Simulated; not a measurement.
**HZn: test of scalar relativity in Python**

Aim: a test of scalar relativity, for HZn, run from a script.

All numbers are computed with an electronic-structure code, driven from Python. The levels of theory stand in the script.

### Step 1. The system

Bond lengths: Zn1–H2 1.510 Å.

The script holds or builds the structure itself.

### Step 2. The code

run_x2c.py reads:

```python
import dft
import numpy as np

geometry = (
    dft.Crystal.molecule()
    .atom('Zn', (0.0, 0.0, 0.0))
    .atom('H', (0.0, 0.0, 1.51))
)

calc = (
    geometry.calculation()
    .functional('PBE')
    .spin('collinear', total=1)
    .forces()
)
sets = {'none': 'cc-pVTZ', 'scalar': 'cc-pVTZ-DK'}
found = {kind: calc.basis(gaussian=basis).pseudopotentials(relativity=kind).run(threads=1).report for kind, basis in sets.items()}
for kind, each in found.items():
    dipole = 4.803205 * np.linalg.norm(each['charge_distribution']['dipole_moment_e_ang'])
    print(f'{kind:7s} E = {each["free_energy_ev"]:.4f} eV  dipole {dipole:.3f} D  largest force component {np.abs(each["forces_ev_ang"]).max():.4f} eV/A')
print(f'relativity lowers the total energy by {found["none"]["free_energy_ev"] - found["scalar"]["free_energy_ev"]:.3f} eV')
```

### Step 3. The run

On the command line:

```bash
$ python run_x2c.py
```

The log of the run:

```text
none    E = -48428.2883 eV  dipole 0.210 D  largest force component 1.1994 eV/A
scalar  E = -48877.6512 eV  dipole 0.180 D  largest force component 1.0374 eV/A
relativity lowers the total energy by 449.363 eV
```

Run time: 3.5 s. Hardware: 1 thread of Arm Neoverse V2, shared host; peak memory 0.21 GiB.

### Step 4. The runs side by side

One row for each of the 2 runs:

```tsv
run	basis	relativity	energy (eV)	<S²>	SCF cycles	CPU time (s)
1	cc-pVTZ	none	-48428.2883	0.75	14	1.5
2	cc-pVTZ-DK	scalar	-48877.6512	0.75	14	1.6
```

### Step 5. What came out

```
                                 quantity       value
relativistic lowering of the total energy  449.363 eV
                            runs compared           2
```

What this shows: The total moves by -449.4 eV, nearly all in the cores, and the dipole from 0.21 to 0.18 D. What to keep in mind:
- The geometry is a force-field or estimated start, not a minimum of this method. The basis set changes with the Hamiltonian (a set recontracted for scalar relativity), and most of the change in the total lies in the cores.
- The species is open-shell (spin multiplicity 2).
